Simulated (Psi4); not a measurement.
# BNH3F3 (SMILES [NH3+][B-](F)(F)F) at wB97M-V/cc-pVDZ

Aim: the vertical singlet–triplet gap of BNH3F3 at wB97M-V/cc-pVDZ, from 2 runs. 

The calculation is run with Psi4 1.11.

2 further runs of the same task are left out: 2 set aside as unsound or not needed.

## Step 1: Starting point

The species is BNH3F3 (8 atoms), meant as a singlet with charge 0. SMILES: `[NH3+][B-](F)(F)F`. The shape is that of a PBE0-D4/def2-TZVP optimisation.

Bond lengths: N1–B2 1.674 Å, B2–F3 1.368 Å, B2–F4 1.368 Å, B2–F5 1.368 Å, N1–H6 1.015 Å, N1–H7 1.015 Å, N1–H8 1.015 Å. Some angles: N1–B2–F3 104.1°, N1–B2–F4 104.1°, N1–B2–F5 104.1°, F3–B2–F4 114.2°, F3–B2–F5 114.2°, F4–B2–F5 114.2°, B2–N1–H6 110.1°, B2–N1–H7 110.1°, B2–N1–H8 110.1°, H6–N1–H7 108.9°.

## Step 2: A single-point energy at wB97M-V/cc-pVDZ

Input file bf3h3n.xyz:

```xyz
8
BF3H3N
N     -0.501800    -0.052400     0.645700
B      0.531500     0.038700    -0.668100
F      1.521100    -0.860400    -0.378100
F     -0.251400    -0.312100    -1.733900
F      0.943600     1.343300    -0.679400
H     -1.280300     0.587300     0.522000
H     -0.006300     0.194600     1.496700
H     -0.864300    -0.996100     0.739300
```

Input file run.py:

```python
import psi4

psi4.set_memory('1600 MB')
psi4.set_num_threads(1)
psi4.set_output_file('bf3h3n.out', False)

with open('bf3h3n.xyz') as f:
    atoms = ''.join(f.readlines()[2:])
molecule = psi4.geometry('0 1\n' + atoms + 'symmetry c1\nno_reorient\nno_com')

options = {'puream': True, 'e_convergence': 1e-09, 'd_convergence': 1e-08, 'scf_type': 'pk', 'dft_radial_points': 99, 'dft_spherical_points': 590}
psi4.set_options(options)

e_tot = psi4.energy("wb97m-v/cc-pVDZ", molecule=molecule)
print(f'total energy {e_tot:.8f} hartree = {e_tot * 27.211386:.5f} eV')
```

The run is started by

```console
$ python run.py
```

bf3h3n.out:

```text
[...]
  Running in c1 symmetry.
[...]
  Nuclear repulsion =  191.439123084637203
[...]
  Multiplicity = 1
[...]
  Nalpha       = 21
  Nbeta        = 21
[...]
    Number of basis functions: 85
[...]
   @RKS iter   1:  -380.89000091816757   -6.97578e-01   7.82909e-03 ADIIS/DIIS
[...]
   @RKS iter  10:  -381.05782058673282   -3.51292e-11   6.28816e-09 DIIS
[...]
    Orbital Energies [Eh]
    ---------------------
    Doubly Occupied:
       1A    -24.864537     2A    -24.864505     3A    -24.864500
       4A    -14.609648     5A     -7.001149     6A     -1.315697
       7A     -1.273083     8A     -1.273052     9A     -1.089840
      10A     -0.676738    11A     -0.676723    12A     -0.669809
      13A     -0.604909    14A     -0.585606    15A     -0.585593
      16A     -0.496019    17A     -0.496014    18A     -0.472235
      19A     -0.472217    20A     -0.458603    21A     -0.449161
[...]
  @RKS Final Energy:  -381.05782058673282
   => Energetics <=
    Nuclear Repulsion Energy =            191.4391230846372025
    One-Electron Energy =                -909.5605521635262676
    Two-Electron Energy =                 368.6169354392766877
    DFT Exchange-Correlation Energy =     -31.7251324815343594
    Empirical Dispersion Energy =           0.0000000000000000
    VV10 Nonlocal Energy =                  0.1718055344138656
    Total Energy =                       -381.0578205867328165
[...]
 Multipole Moments:
 ------------------------------------------------------------------------------------
     Multipole            Electronic (a.u.)      Nuclear  (a.u.)        Total (a.u.)
 ------------------------------------------------------------------------------------
 L = 1.  Multiply by 2.5417464519 to convert [e a0] to [Debye]
 Dipole X            :        -33.4715491           31.9622608           -1.5092884
 Dipole Y            :         -2.3058979            2.1726181           -0.1332798
 Dipole Z            :         41.9536445          -40.0342259            1.9194186
 Magnitude           :                                                    2.4453798
[...]
```

Standard output:

```text
total energy -381.05782059 hartree = -10369.11144 eV
```

Wall time 1.8 min (1 thread of Intel Xeon Platinum 8488C (Sapphire Rapids), shared host); peak memory 1.2 GiB.

## Step 3: The triplet

Input file job.py:

```python
import psi4

psi4.set_memory('1600 MB')
psi4.set_num_threads(1)
psi4.set_output_file('run.log', False)

mol = psi4.geometry("""
0 3
N     -0.501800    -0.052400     0.645700
B      0.531500     0.038700    -0.668100
F      1.521100    -0.860400    -0.378100
F     -0.251400    -0.312100    -1.733900
F      0.943600     1.343300    -0.679400
H     -1.280300     0.587300     0.522000
H     -0.006300     0.194600     1.496700
H     -0.864300    -0.996100     0.739300
symmetry c1
""")

psi4.set_options({
    'reference': 'uks',
    'puream': True,
    'e_convergence': 1e-09,
    'd_convergence': 1e-08,
    'scf_type': 'pk',
    'dft_radial_points': 99,
    'dft_spherical_points': 590,
    'maxiter': 200,
})

result, w = psi4.energy("wb97m-v/cc-pVDZ", molecule=mol, return_wfn=True)
print(f'total energy {result:.8f} hartree = {result * 27.211386:.5f} eV')
```

The run is started by

```console
$ python job.py
```

run.log:

```text
[...]
  Running in c1 symmetry.
[...]
  Nuclear repulsion =  191.439123084637203
[...]
  Multiplicity = 3
[...]
  Nalpha       = 22
  Nbeta        = 20
[...]
    Number of basis functions: 85
[...]
   @UKS iter   1:  -380.61652182817517   -4.24099e-01   5.72480e-03 ADIIS/DIIS
[...]
   @UKS iter  14:  -380.71304722386327   -1.87583e-12   5.27154e-09 DIIS
[...]
   @S^2 Observed:                2.005259036E+00
[...]
    Orbital Energies [Eh]
    ---------------------
    Alpha Occupied:
       1A    -24.970155     2A    -24.970143     3A    -24.970132
       4A    -14.675221     5A     -7.092216     6A     -1.412805
       7A     -1.370830     8A     -1.370823     9A     -1.149709
      10A     -0.762342    11A     -0.725020    12A     -0.725006
      13A     -0.695395    14A     -0.671235    15A     -0.671229
      16A     -0.592127    17A     -0.592125    18A     -0.565092
      19A     -0.565089    20A     -0.563463    21A     -0.541191
      22A     -0.135761
    Alpha Virtual:
      23A      0.127957    24A      0.127972    25A      0.215075
[...]
  @UKS Final Energy:  -380.71304722386327
   => Energetics <=
    Nuclear Repulsion Energy =            191.4391230846372025
    One-Electron Energy =                -906.0296692109309333
    Two-Electron Energy =                 365.2871777414304120
    DFT Exchange-Correlation Energy =     -31.5805588326412696
    Empirical Dispersion Energy =           0.0000000000000000
    VV10 Nonlocal Energy =                  0.1708799936413009
    Total Energy =                       -380.7130472238632706
[...]
 Multipole Moments:
 ------------------------------------------------------------------------------------
     Multipole            Electronic (a.u.)      Nuclear  (a.u.)        Total (a.u.)
 ------------------------------------------------------------------------------------
 L = 1.  Multiply by 2.5417464519 to convert [e a0] to [Debye]
 Dipole X            :          4.0740870           -4.1662771           -0.0921902
 Dipole Y            :          0.3596341           -0.3675062           -0.0078721
 Dipole Z            :         -5.1808960            5.2976523            0.1167563
 Magnitude           :                                                    0.1489733
[...]
```

Standard output:

```text
total energy -380.71304722 hartree = -10359.72968 eV
```

It took 2.6 min on 1 thread of Intel Xeon Platinum 8488C (Sapphire Rapids), shared host; peak memory 1.2 GiB.

## Step 4: What came out

Level: wB97M-V/cc-pVDZ.

| quantity | value |
| --- | --- |
| singlet: total energy | -381.05782 Eh |
| singlet: dipole moment | 6.22 D |
| singlet: HOMO energy | -12.22 eV |
| singlet: LUMO energy | 2.18 eV |
| singlet: HOMO–LUMO gap | 14.40 eV |
| triplet: total energy | -380.71305 Eh |
| triplet: dipole moment | 0.38 D |
| triplet: HOMO energy (highest over α and β) | -3.69 eV |
| triplet: ⟨S²⟩ | 2.005 |
| vertical energy of the triplet above the singlet | 9.382 eV |

**Reading.** At this shape the triplet lies 9.38 eV (905 kJ/mol) above the singlet.
